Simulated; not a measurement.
# CH5Cl2GeP: single point in a Gaussian basis, by script

Aim: a single point in a Gaussian basis, for CH5Cl2GeP, run from a script. SMILES: [CH3][Ge]([PH2])([Cl])[Cl].

All numbers are computed with an electronic-structure code through its Python package. Level of theory: r2SCAN/def2-SVP.

### 1 The system

Bond lengths: C1–Ge2 1.944 Å, Ge2–P3 2.284 Å, Ge2–Cl4 2.165 Å, Ge2–Cl5 2.165 Å, C1–H6 1.109 Å, C1–H7 1.109 Å, C1–H8 1.109 Å, P3–H9 1.453 Å, P3–H10 1.453 Å. Angles (14 of 15 angles, heavy atoms first): C1–Ge2–P3 109.3°, C1–Ge2–Cl4 109.4°, C1–Ge2–Cl5 109.4°, P3–Ge2–Cl4 109.5°, P3–Ge2–Cl5 109.5°, Cl4–Ge2–Cl5 109.6°, Ge2–C1–H6 109.4°, Ge2–C1–H7 109.4°, Ge2–C1–H8 109.4°, Ge2–P3–H9 93.7°, Ge2–P3–H10 93.7°, H6–C1–H7 109.5°, H6–C1–H8 109.5°, H7–C1–H8 109.5°.

The script holds or builds the structure itself.

### 2 Script

Contents of ch5cl2gep_energy.py:

```python
'''Electronic structure of the CH5Cl2GeP molecule.'''

import argparse
import warnings

import dft as az

parser = argparse.ArgumentParser(description='Electronic structure of the CH5Cl2GeP molecule.')
parser.add_argument('--basis', default='def2-SVP', help='basis')
parser.add_argument('--functional', required=True, help='exchange-correlation functional')
args = parser.parse_args()


def main() -> None:
    warnings.simplefilter('ignore', az.DeckWarning)

    geometry_ang = [
        ('C', (-1.1098, 0.3853, -0.6723)),
        ('Ge', (0.0657, -0.8146, 0.306)),
        ('P', (1.9809, 0.2958, 0.8694)),
        ('Cl', (-0.9315, -1.4935, 2.1036)),
        ('Cl', (0.5566, -2.5164, -0.9388)),
        ('H', (-0.5977, 0.7339, -1.5925)),
        ('H', (-1.3597, 1.2577, -0.0345)),
        ('H', (-2.0405, -0.1522, -0.9469)),
        ('H', (2.166, 0.844, -0.463)),
        ('H', (1.27, 1.4599, 1.369)),
    ]
    ch5cl2gep = az.Crystal.molecule()
    for symbol, xyz in geometry_ang:
        ch5cl2gep = ch5cl2gep.atom(symbol, xyz)

    base = (
        ch5cl2gep.calculation()
        .basis(gaussian=args.basis)
        .functional(args.functional)
    )
    print(base.to_yaml())
    outcome = base.run(threads=1)
    report = outcome.report

    print('reference energy %16.6f eV' % report['reference_energy_ev'])
    print('total energy     %16.6f eV' % report['free_energy_ev'])
    print('occupied (up, down):', report['n_occupied'], ' virtual:', report['n_virtual'], ' frozen:', report['n_frozen'])

    field = report['mean_field']
    print('<S^2> =', round(abs(field['state']['spin_squared']), 4), ' relativity:', field['relativity'])
    print('passes:', field['passes'])
    if 'symmetry' in field:
        print('occupied orbitals by irrep:', field['symmetry']['occupied'])


if __name__ == '__main__':
    main()
```

### 3 The run

Run with:

```console
$ python ch5cl2gep_energy.py --functional r2scan
```

Output:

```text
crystal:
  periodic: [false, false, false]
  atoms:
    - { symbol: C, position_ang: [-1.1098, 0.3853, -0.6723] }
    - { symbol: Ge, position_ang: [0.0657, -0.8146, 0.306] }
    - { symbol: P, position_ang: [1.9809, 0.2958, 0.8694] }
    - { symbol: Cl, position_ang: [-0.9315, -1.4935, 2.1036] }
    - { symbol: Cl, position_ang: [0.5566, -2.5164, -0.9388] }
    - { symbol: H, position_ang: [-0.5977, 0.7339, -1.5925] }
    - { symbol: H, position_ang: [-1.3597, 1.2577, -0.0345] }
    - { symbol: H, position_ang: [-2.0405, -0.1522, -0.9469] }
    - { symbol: H, position_ang: [2.166, 0.844, -0.463] }
    - { symbol: H, position_ang: [1.27, 1.4599, 1.369] }
basis:
  gaussian:
    orbitals: def2-SVP
hamiltonian:
  xc: r2scan

reference energy    -91952.157047 eV
total energy        -91952.157047 eV
occupied (up, down): [46, 46]  virtual: [79, 79]  frozen: 0
<S^2> = 0.0  relativity: none
passes: {'evaluations': 15, 'products': 13}
occupied orbitals by irrep: [{'A': 46}, {'A': 46}]
```

It took 12 s on 1 thread of Arm Neoverse V1, shared host; peak memory 0.26 GiB.

Lines on the test bed's own set-up are left out of the output.

A comment line of the script is reworded here; the code is as run.

### 4 Size and end state of the run

From the engine's report, whether the script printed it or not:

```
             item         value
SCF cycles in all            17
         orbitals           125
total energy (eV)  -91952.15705
```

### 5 Again, from the shell

The engine's input of that run, saved to a file, gives the whole log.

Contents of input.yaml:

```yaml
crystal:
  periodic: [false, false, false]
  atoms:
    - { symbol: C, position_ang: [-1.1098, 0.3853, -0.6723] }
    - { symbol: Ge, position_ang: [0.0657, -0.8146, 0.306] }
    - { symbol: P, position_ang: [1.9809, 0.2958, 0.8694] }
    - { symbol: Cl, position_ang: [-0.9315, -1.4935, 2.1036] }
    - { symbol: Cl, position_ang: [0.5566, -2.5164, -0.9388] }
    - { symbol: H, position_ang: [-0.5977, 0.7339, -1.5925] }
    - { symbol: H, position_ang: [-1.3597, 1.2577, -0.0345] }
    - { symbol: H, position_ang: [-2.0405, -0.1522, -0.9469] }
    - { symbol: H, position_ang: [2.166, 0.844, -0.463] }
    - { symbol: H, position_ang: [1.27, 1.4599, 1.369] }
basis:
  gaussian: { orbitals: def2-SVP }
hamiltonian:
  xc: r2scan
```

Run with:

```console
$ dft run input.yaml --threads 1 --pin off --max-ram 4096MiB --backend cpu --events-out ev --progress --plain --runs-dir out
```

Output:

```text
Warning: RAYON_NUM_THREADS=1 ignored (pool sized by the plan → 1); use --threads N
Engine: dft, aarch64-unknown-linux-gnu
Functional definition: r2SCAN
  parameter k0 = 0.174
  parameter k1 = 0.065
  parameter a1 = 4.9479
  exchange = r2scan_x(k0 = k0, k1 = k1, a1 = a1)
  correlation = r2scan_c
1396 factors; their error is unknown
mean field evaluation 1: about -91946.4662 eV, gradient 5.0e1 eV
mean field evaluation 2: about -91940.0294 eV, gradient 6.7e1 eV
mean field evaluation 4: about -91952.2080 eV, gradient 2.6e0 eV
mean field evaluation 8: about -91952.2305 eV, gradient 5.4e-2 eV
mean field evaluation 16: about -91952.1570 eV, gradient 2.8e-5 eV
mean field -91952.15703756 eV, -3379.1794437199 hartree, gradient 2.8e-5 eV, S^2 0.000000; 0 other end points of the search recorded, 0 dependent functions left out
reference -91952.15704655 eV, -3379.1794440501 hartree; 46, 46 occupied and 79, 79 virtual orbitals, 1396 factors
Total energy: -91952.15704655 eV, -3379.1794440501 hartree
```

It took 11 s on 1 thread of Arm Neoverse V1, shared host; peak memory 0.2 GiB.

Script and command line differ by 0.000 meV in the energy.

### 6 Summary of results

```
    quantity           value
total energy  -91952.1570 eV
```

What this shows: The run converged in 17 cycles with 125 orbitals. The geometry is a force-field or estimated start, not a minimum of this method, and the basis set is short of its limit.
